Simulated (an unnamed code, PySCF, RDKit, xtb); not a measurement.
# Solving C2LiSe+, step by step

Only the formula C2LiSe+ is given (charge +1). Aim: find the structure of lowest free energy at 298.15 K, then its properties.

The funnel: GFN2-xTB relaxations, single points with a density functional, relaxations at PBE0-D4/def2-TZVP, harmonic vibrations, and a last energy at a higher level. All values are calculated.

8 further runs of the same task are left out: 8 set aside as unsound or not needed.

## 1. Possible bonding patterns

All bonding patterns within simple valence rules are listed by program: one Lewis structure each, at most two rings and one unusual centre or charged pair. O–O, O–halogen and N–halogen bonds and N–N–N chains are not drawn. That gives 5 candidates.

```tsv
label	SMILES	spin
c020	[Li-]1[C]2=[C+][Se@+]12	singlet
c065	[Li][C+]=C=[Se]	singlet
c149	[Li][Se]C#[C+]	singlet
c720	[Li][C]#[Se]#[C+]	singlet
c890	[Li-]1[c]2[se+][c+]21	singlet
```

Candidates are built by distance geometry, with a force field where one applies, in up to four conformers (letters a to d). 16 starts with atoms placed at random are added, to find patterns that the rules miss.

## 2. Search with GFN2-xTB

All 21 starts are relaxed the same way. One of them, c217 (atoms placed at random), in full:

start.xyz reads:

```xyz
4
c217
C      0.885380     0.948940     1.310200
C     -1.578380     0.444170    -0.867970
Li    -1.174950     0.409640     1.414890
Se     0.831910     1.347760    -0.985060
```

The run is started by

```
$ xtb start.xyz --gfn 2 --opt --chrg 1
```

What it wrote (excerpt; [...] marks lines left out):

```text
* xtb version 6.7.1
[...]
          :  # basis functions                  22          :
[...]
          :  # electrons                        14          :
[...]
          :  Hamiltonian                  GFN2-xTB          :
[...]
          :  net charge                          1          :
          :  unpaired electrons                  0          :
[...]
   *** convergence criteria satisfied after 33 iterations ***
[...]
   *** GEOMETRY OPTIMIZATION CONVERGED AFTER 17 ITERATIONS ***
[...]
   *** convergence criteria satisfied after 3 iterations ***
[...]
         ::                     SUMMARY                     ::
         :::::::::::::::::::::::::::::::::::::::::::::::::::::
         :: total energy              -7.135143967197 Eh    ::
         :: gradient norm              0.000640637016 Eh/a0 ::
         :: HOMO-LUMO gap              1.248422536865 eV    ::
         ::.................................................::
         :: SCC energy                -7.196561200294 Eh    ::
         :: -> isotropic ES            0.113222726446 Eh    ::
         :: -> anisotropic ES         -0.000744852281 Eh    ::
         :: -> anisotropic XC          0.005400101503 Eh    ::
         :: -> dispersion             -0.002078306453 Eh    ::
         :: repulsion energy           0.061417233096 Eh    ::
         :: add. restraining           0.000000000000 Eh    ::
         :: total charge               1.000000000013 e     ::
         :::::::::::::::::::::::::::::::::::::::::::::::::::::
[...]
         7        2.0000           -0.5944550             -16.1759 (HOMO)
         8                         -0.5485763             -14.9275 (LUMO)
[...]
     #   Z          covCN         q      C6AA      α(0)
     1   6          2.709    -0.149    31.807     9.232
     2   6          2.709    -0.149    31.798     9.230
     3   3          1.516     0.690    30.741    16.770
     4  34          1.971     0.607   216.463    25.637
[...]
     #   Z sym  total        # sym  WBO       # sym  WBO       # sym  WBO
 ---------------------------------------------------------------------------
     1   6      3.113 --     4      1.446     2      1.405     3      0.263
     2   6      3.111 --     4      1.446     1      1.405     3      0.261
     3   3      0.563 --     1      0.263     2      0.261
     4  34      2.930 --     1      1.446     2      1.446
 ---------------------------------------------------------------------------
[...]
molecular dipole:
                 x           y           z       tot (Debye)
 q only:       -0.803       1.344       0.799
   full:       -0.909       1.295       0.928       4.661
molecular quadrupole (traceless):
[...]
          | TOTAL ENERGY               -7.135143967197 Eh   |
          | GRADIENT NORM               0.000640637016 Eh/α |
          | HOMO-LUMO GAP               1.248422536865 eV   |
           -------------------------------------------------
[...]
```

## 3. The minima found

21 of the 21 relaxations converged; 19 ended on a minimum already found. 2 distinct structures remain:

```tsv
label	start	SMILES after	spin	energy (kcal/mol)
c802	random and drawn	[Li][C+]=C=[Se]	singlet	0.0
c560	random and drawn	[Li]1[C]2[Se][C]12 ‡	singlet	27.0
```

‡ marks the bonded skeleton alone, with all bonds drawn single: no Lewis structure was assigned that passes a check against the bond lengths.

## 4. Screening with a density functional

A choice of the minima (the low ones first, few conformers of a pattern, up to a cap) and the lowest that fell apart get a single point at r2SCAN-D4/def2-SVP on the tight-binding geometry, and one at HF/STO-3G for comparison. The lowest singlets are also tried as triplets at the same geometry (label ending in t). The first, c802:

input.yaml reads:

```yaml
basis:
  gaussian:
    orbitals: def2-SVP
crystal:
  periodic: [false, false, false]
  atoms:
    - {symbol: C, position_ang: [0.169501, 0.545483, -0.336623]}
    - {symbol: C, position_ang: [-0.071005, -0.457520, 0.361055]}
    - {symbol: Li, position_ang: [-0.450924, -2.062498, 1.479530]}
    - {symbol: Se, position_ang: [0.505819, 1.951214, -1.314532]}
total_charge: 1
hamiltonian:
  xc: r2scan
  dispersion: d4
scf:
  lower_state_search: off
```

The run is started by

```
$ dft run input.yaml --threads 2 --pin off --max-ram 4350MiB --events-out events.jsonl --progress --plain --runs-dir runs
```

What it wrote (excerpt; [...] marks lines left out):

```text
Warning: RAYON_NUM_THREADS=2 ignored (pool sized by the plan → 2); use --threads N
Functional definition: r2SCAN
  name "r2SCAN"
[...]
798 factors; their error is unknown
[...]
mean field -67606.49939676 eV, -2484.4930274999 hartree, gradient 1.4e-6 eV, S^2 0.000000; 0 other end points of the search recorded, 0 dependent functions left out
reference -67606.49940860 eV, -2484.4930279350 hartree; 24, 24 occupied and 45, 45 virtual orbitals, 798 factors
Total energy: -67606.51591471 eV, -2484.4936345231 hartree
Checks for a lower state left out: stability, starts, cluster_reference, orbital_swaps, neighbouring_geometries, increment
```

Run time: 6.9 s. Hardware: 2 threads of Arm Neoverse V2, shared host.

Relative energies in kcal/mol, each column from its lowest structure that stays in one piece:

```tsv
label	SMILES	spin	GFN2-xTB	HF/STO-3G	r2SCAN-D4/def2-SVP
c802t	[Li][C+]=C=[Se]	triplet	–	–	0.0
c802	[Li][C+]=C=[Se]	singlet	0.0	0.0	25.2
c560	[Li]1[C]2[Se][C]12 ‡	singlet	27.0	35.4	50.4
c560t	[Li]1[C]2[Se][C]12 ‡	triplet	–	–	62.4
```

‡ marks the bonded skeleton alone, with all bonds drawn single: no Lewis structure was assigned that passes a check against the bond lengths.

## 5. Relaxing the best candidates

3 candidates are relaxed at PBE0-D4/def2-TZVP (chosen among the lowest in one piece, with other spins of them). The first, c802t:

input.yaml: that of step 4 with these lines changed.

```diff
@@ -2,3 +2,3 @@
   gaussian:
-    orbitals: def2-SVP
+    orbitals: def2-TZVP
 crystal:
@@ -11,6 +11,9 @@
 total_charge: 1
+magnetization:
+  spin_polarized: true
+  initial_magnetization: 2
 hamiltonian:
-  xc: r2scan
+  xc: {name: PBE0}
   dispersion: d4
-scf:
-  lower_state_search: off
+relax:
+  f_tol: 0.003
```

The run is started by

```
$ dft run input.yaml --threads 2 --pin off --max-ram 4350MiB --events-out events.jsonl --progress --plain --runs-dir runs
```

What it wrote (excerpt; [...] marks lines left out):

```text
Warning: RAYON_NUM_THREADS=2 ignored (pool sized by the plan → 2); use --threads N
[...]
Functional definition: PBE0
  name "PBE0"
[...]
901 factors; their error is unknown
[...]
mean field -67608.62674880 eV, -2484.5712062452 hartree, gradient 2.3e-5 eV, S^2 2.038579; 0 other end points of the search recorded, 0 dependent functions left out
[...]
reference -67608.62677823 eV, -2484.5712073269 hartree; 25, 23 occupied and 99, 101 virtual orbitals, 901 factors
relax step   1: F+E_penalty+E_count = -67608.69112659 eV  Δ(F+E_penalty+E_count) = +0.000e0 eV  max|allowed force component| = 2.444e0 eV/Å  Δτ_max = 0.0000 Å  (34 SCF iters, accepted)
[...]
relax step   4: F+E_penalty+E_count = -67608.74276685 eV  Δ(F+E_penalty+E_count) = -1.735e-4 eV  max|allowed force component| = 1.230e-2 eV/Å  Δτ_max = 0.0026 Å  (39 SCF iters, accepted)
[...]
relax step   5: F+E_penalty+E_count = -67608.74276935 eV  Δ(F+E_penalty+E_count) = -2.499e-6 eV  max|allowed force component| = 5.093e-4 eV/Å  Δτ_max = 0.0003 Å  (38 SCF iters, accepted)
901 factors; their error is unknown
[...]
mean field -67608.67844682 eV, -2484.5731061125 hartree, gradient 2.5e-5 eV, S^2 2.043738; 1 other end points of the search recorded, 0 dependent functions left out
[...]
reference -67608.67847655 eV, -2484.5731072052 hartree; 25, 23 occupied and 99, 101 virtual orbitals, 901 factors
Total energy: -67608.74279908 eV, -2484.5754710144 hartree
Atom 0 at     0.175625     0.569722    -0.353302 Å, force    -0.000509     0.000045    -0.000112 eV/Å
Atom 1 at    -0.069196    -0.456301     0.360878 Å, force     0.000485    -0.000011     0.000120 eV/Å
Atom 2 at    -0.456030    -2.079669     1.491022 Å, force    -0.000109     0.000021    -0.000054 eV/Å
Atom 3 at     0.502992     1.942928    -1.309168 Å, force     0.000132    -0.000055     0.000046 eV/Å
Dipole moment:    -0.440807    -1.849274     1.287350 e Å
```

It took 17 s on 2 threads of Arm Neoverse V2, shared host.

Energy change by step (eV): 0.0000, -0.0441, -0.0515, -0.0516, -0.0516.

After the run. Bond lengths: C1–C2 1.274 Å, C2–Li3 2.015 Å, C1–Se4 1.705 Å. Angles: C1–C2–Li3 180.0°, C2–C1–Se4 180.0°.

## 6. Ranking at PBE0-D4/def2-TZVP

```tsv
label	spin	r2SCAN-D4/def2-SVP (kcal/mol)	PBE0-D4/def2-TZVP, relaxed (kcal/mol)	time	note
c802t	triplet	0.0	0.0	17 s	
c802	singlet	25.2	23.7	6.3 s	
c560	singlet	50.4	37.0	21 s	rearranged to [Li][C]1[C][Se]1 ‡
```

‡ marks the bonded skeleton alone, with all bonds drawn single: no Lewis structure was assigned that passes a check against the bond lengths.

c802t: Bond lengths: C1–C2 1.274 Å, C2–Li3 2.015 Å, C1–Se4 1.705 Å. Angles: C1–C2–Li3 180.0°, C2–C1–Se4 180.0°.

c802: Bond lengths: C1–C2 1.276 Å, C2–Li3 2.019 Å, C1–Se4 1.706 Å. Angles: C1–C2–Li3 180.0°, C2–C1–Se4 180.0°.

c560: Bond lengths: C1–C2 1.403 Å, C1–Li3 2.063 Å, C1–Se4 1.841 Å, C2–Se4 1.898 Å. Angles: C1–C2–Se4 65.8°, C2–C1–Li3 148.6°, C2–C1–Se4 70.1°, Li3–C1–Se4 141.2°, C1–Se4–C2 44.0°.

## 7. Are they minima? Harmonic frequencies

The lowest few in one piece go on as finalists. Harmonic vibrations at PBE0-D4/def2-TZVP test each finalist and give the zero-point energy and the thermal terms. The first, c802t:

input.yaml reads:

```yaml
crystal:
  periodic: [false, false, false]
  atoms:
    - symbol: C
      position_ang: [0.000000, 0.000000, -0.714586]
    - symbol: C
      position_ang: [0.000000, 0.000000, 0.559272]
    - symbol: Li
      position_ang: [0.000000, 0.000000, 2.574759]
    - symbol: Se
      position_ang: [0.000000, 0.000000, -2.419445]
basis:
  gaussian: {orbitals: def2-TZVP}
scf: {lower_state_search: off}
magnetization: {spin_polarized: true, initial_magnetization: 2}
phonons: {}
total_charge: 1
hamiltonian: {xc: pbe0, dispersion: d4}
```

The run is started by

```
$ dft run input.yaml --threads 2 --pin off --max-ram 4350MiB --events-out events.jsonl --progress --plain --runs-dir runs
```

What it wrote (excerpt; [...] marks lines left out):

```text
Warning: RAYON_NUM_THREADS=2 ignored (pool sized by the plan → 2); use --threads N
[... 2 set-up lines as earlier in the session ...]
[...]
901 factors; their error is unknown
[...]
mean field -67608.67844688 eV, -2484.5731061145 hartree, gradient 2.7e-6 eV, S^2 2.043738; 0 other end points of the search recorded, 0 dependent functions left out
[...]
reference -67608.67847661 eV, -2484.5731072072 hartree; 25, 23 occupied and 99, 101 virtual orbitals, 901 factors
[...]
901 factors; their error is unknown
[...]
mean field -67608.67843639 eV, -2484.5731057292 hartree, gradient 1.7e-6 eV, S^2 2.043738; 0 other end points of the search recorded, 0 dependent functions left out
[...]
reference -67608.67846612 eV, -2484.5731068218 hartree; 25, 23 occupied and 99, 101 virtual orbitals, 901 factors
[...]
901 factors; their error is unknown
[...]
901 factors; their error is unknown
mean field -67608.67835152 eV, -2484.5731026103 hartree, gradient 1.8e-6 eV, S^2 2.043729; 0 other end points of the search recorded, 0 dependent functions left out
[...]
reference -67608.67838125 eV, -2484.5731037029 hartree; 25, 23 occupied and 99, 101 virtual orbitals, 901 factors
Total energy: -67608.74279913 eV, -2484.5754710164 hartree
Atom 0 at     0.000000     0.000000    -0.714586 Å, force     0.000000     0.000000     0.000011 eV/Å
Atom 1 at     0.000000     0.000000     0.559272 Å, force     0.000000     0.000000    -0.000033 eV/Å
Atom 2 at     0.000000     0.000000     2.574759 Å, force    -0.000000    -0.000000    -0.000025 eV/Å
Atom 3 at     0.000000     0.000000    -2.419445 Å, force    -0.000000    -0.000000     0.000047 eV/Å
Dipole moment:     0.000000    -0.000000     2.295952 e Å
Vibrations: 125.46 125.46 352.61 352.61 435.27 778.81 1794.83 cm⁻¹, zero-point energy 0.245802 eV
Checks for a lower state left out: stability, starts, cluster_reference, orbital_swaps, neighbouring_geometries, increment
```

Wall time 53 s (2 threads of Arm Neoverse V2, shared host).

## 8. Zero-point energy and free-energy terms

At 298.15 K and 1 atm, ideal gas, rigid rotor and harmonic oscillator:

```tsv
label	SMILES	spin	point group	lowest mode (cm⁻¹)	zero-point (kcal/mol)	G − E (kcal/mol)
c802t	[Li][C+]=C=[Se]	triplet	C∞v	125	5.7	-11.4
c802	[Li][C+]=C=[Se]	singlet	C∞v	111	5.7	-10.8
c560	[Li][C]1[C][Se]1 ‡	singlet	Cs	143	5.0	-12.6
```

‡ marks the bonded skeleton alone, with all bonds drawn single: no Lewis structure was assigned that passes a check against the bond lengths.

## 9. Energies at the top level

Single points at CCSD(T)/def2-TZVPP on the refined geometries decide the order.

c802t, CCSD(T)/def2-TZVPP:

input.yaml reads:

```yaml
crystal:
  periodic: [false, false, false]
  atoms:
    - symbol: C
      position_ang: [0.000000, 0.000000, -0.714586]
    - symbol: C
      position_ang: [0.000000, 0.000000, 0.559272]
    - symbol: Li
      position_ang: [0.000000, 0.000000, 2.574759]
    - symbol: Se
      position_ang: [0.000000, 0.000000, -2.419445]
basis:
  gaussian:
    orbitals: def2-TZVPP
total_charge: 1
magnetization:
  spin_polarized: true
  initial_magnetization: 2
correlation:
  method: ccsd_t
  frozen_orbitals: {Li: 0, C: 1, Se: 9}
scf:
  omitted_lower_state_checks: [cluster_reference]
```

The run is started by

```
$ dft run input.yaml --threads 2 --pin off --max-ram 4350MiB --events-out events.jsonl --progress --plain --runs-dir runs
```

What it wrote (excerpt; [...] marks lines left out):

```text
Warning: RAYON_NUM_THREADS=2 ignored (pool sized by the plan → 2); use --threads N
Functional definition: HF
  name "HF"
[...]
868 factors; integrals over basis functions are off by at most 1.1e-3 eV
[...]
mean field -67559.67090543 eV, -2482.7721121848 hartree, gradient 7.8e-6 eV, S^2 2.266928; 10 other end points of the search recorded, 0 dependent functions left out
11 core orbitals not correlated: weight in the atoms' cores, before any rotation towards them, 1.000 or more for the frozen orbitals, at most 0.000 for the correlated occupied ones
reference -67559.67090543 eV, -2482.7721121848 hartree; 14, 12 occupied and 104, 106 virtual orbitals, 868 factors
second order -14.21138581 eV of doubles, -0.00000000 eV of singles
cycle   1  -14.31749532 eV  change   -1.1e-1 eV  update   1.1e-1
[...]
cycle  12  -15.02667031 eV  change    2.3e-5 eV  update   1.2e-5
perturbative correction -0.75918585 eV, -0.0278995653 hartree
Total energy: -67575.45676158 eV, -2483.3522316985 hartree
Checks for a lower state left out: cluster_reference
```

Wall time 24 s (2 threads of Arm Neoverse V2, shared host); peak memory 0.99 GiB.

## 10. c802 at CCSD(T)/def2-TZVPP

input.yaml reads:

```yaml
crystal:
  periodic: [false, false, false]
  atoms:
    - {symbol: C, position_ang: [0.000000, 0.000000, -0.716166]}
    - {symbol: C, position_ang: [0.000000, 0.000000, 0.559732]}
    - {symbol: Li, position_ang: [0.000000, 0.000000, 2.578793]}
    - {symbol: Se, position_ang: [0.000000, 0.000000, -2.422359]}
basis:
  gaussian: {orbitals: def2-TZVPP}
total_charge: 1
correlation: {method: ccsd_t, frozen_orbitals: {Li: 0, C: 1, Se: 9}}
```

The run is started by

```
$ dft run input.yaml --threads 2 --pin off --max-ram 4350MiB --events-out events.jsonl --progress --plain --runs-dir runs
```

What it wrote (excerpt; [...] marks lines left out):

```text
Warning: RAYON_NUM_THREADS=2 ignored (pool sized by the plan → 2); use --threads N
[... 2 set-up lines as earlier in the session ...]
[...]
868 factors; integrals over basis functions are off by at most 1.1e-3 eV
[...]
mean field -67558.01199791 eV, -2482.7111484580 hartree, gradient 2.7e-6 eV, S^2 0.000000; 3 other end points of the search recorded, 0 dependent functions left out; unrestricted orbitals would lower it
[...]
unrestricted determinant -67559.13328324 eV, -2482.7523549338 hartree, S^2 1.1591
11 core orbitals not correlated: weight in the atoms' cores, before any rotation towards them, 1.000 or more for the frozen orbitals, at most 0.000 for the correlated occupied ones
reference -67558.01199791 eV, -2482.7111484580 hartree; 13, 13 occupied and 105, 105 virtual orbitals, 868 factors
second order -15.38061153 eV of doubles, -0.00000000 eV of singles
cycle   1  -15.17765291 eV  change    2.0e-1 eV  update   1.2e-1
[...]
cycle  12  -15.84082404 eV  change   -3.0e-5 eV  update   1.2e-5
perturbative correction -0.88238609 eV, -0.0324270905 hartree
Total energy: -67574.73520804 eV, -2483.3257150948 hartree
```

It took 23 s on 2 threads of Arm Neoverse V2, shared host; peak memory 0.49 GiB.

For c802, c560 the log finds that unrestricted Hartree-Fock orbitals lie lower, a sign to watch the closed-shell reference there.

## 11. Free energies and the winner

Energies in kcal/mol from c802t; G adds the thermal terms to the CCSD(T)/def2-TZVPP energy.

```tsv
label	SMILES	spin	PBE0-D4/def2-TZVP	HF/def2-TZVPP	MP2/def2-TZVPP	CCSD(T)/def2-TZVPP	G	share at equilibrium	T1
c802t	[Li][C+]=C=[Se]	triplet	0.0	0.0	0.0	0.0	0.0	100.0 %	0.028
c802	[Li][C+]=C=[Se]	singlet	23.7	38.3	11.3	16.6	17.3	< 0.1 %	0.017
c560	[Li][C]1[C][Se]1 ‡	singlet	37.0	55.1	20.0	30.5	29.3	< 0.1 %	0.013
```

‡ marks the bonded skeleton alone, with all bonds drawn single: no Lewis structure was assigned that passes a check against the bond lengths.

Lowest found: c802t, `[Li][C+]=C=[Se]`, a triplet of point group C∞v. Bond lengths: C1–C2 1.274 Å, C2–Li3 2.015 Å, C1–Se4 1.705 Å. Angles: C1–C2–Li3 180.0°, C2–C1–Se4 180.0°.

```xyz
4

C     0.0000    0.0000   -0.7146
C     0.0000    0.0000    0.5593
Li    0.0000    0.0000    2.5748
Se    0.0000    0.0000   -2.4194
```

## 12. Density, orbitals and dipole (PBE0/def2-TZVPD)

input.yaml reads:

```yaml
crystal:
  periodic: [false, false, false]
  atoms:
    - symbol: C
      position_ang: [0.000000, 0.000000, -0.714586]
    - symbol: C
      position_ang: [0.000000, 0.000000, 0.559272]
    - symbol: Li
      position_ang: [0.000000, 0.000000, 2.574759]
    - symbol: Se
      position_ang: [0.000000, 0.000000, -2.419445]
basis:
  gaussian: {orbitals: def2-TZVPD}
total_charge: 1
magnetization: {spin_polarized: true, initial_magnetization: 2}
hamiltonian: {xc: {name: PBE0}}
output: {forces: true, orbitals: {seedname: orbitals}}
```

The run is started by

```
$ dft run input.yaml --threads 2 --pin off --max-ram 4350MiB --events-out events.jsonl --progress --plain --runs-dir runs
```

What it wrote (excerpt; [...] marks lines left out):

```text
Warning: RAYON_NUM_THREADS=2 ignored (pool sized by the plan → 2); use --threads N
[... 2 set-up lines as earlier in the session ...]
[...]
966 factors; their error is unknown
[...]
mean field -67608.68932410 eV, -2484.5735058451 hartree, gradient 8.8e-5 eV, S^2 2.043796; 0 other end points of the search recorded, 0 dependent functions left out
[...]
reference -67608.68935149 eV, -2484.5735068518 hartree; 25, 23 occupied and 123, 125 virtual orbitals, 966 factors
Total energy: -67608.68935149 eV, -2484.5735068518 hartree
Atom 0 at     0.000000     0.000000    -0.714586 Å, force    -0.000000     0.000000     0.001835 eV/Å
Atom 1 at     0.000000     0.000000     0.559272 Å, force     0.000000    -0.000000     0.006294 eV/Å
Atom 2 at     0.000000     0.000000     2.574759 Å, force    -0.000000     0.000000     0.004837 eV/Å
Atom 3 at     0.000000     0.000000    -2.419445 Å, force     0.000000    -0.000000    -0.012966 eV/Å
Dipole moment:    -0.000000    -0.000000     2.293284 e Å
```

Run time: 5.7 s. Hardware: 2 threads of Arm Neoverse V2, shared host; peak memory 0.41 GiB.

(Part 1 of 2 ends here.)
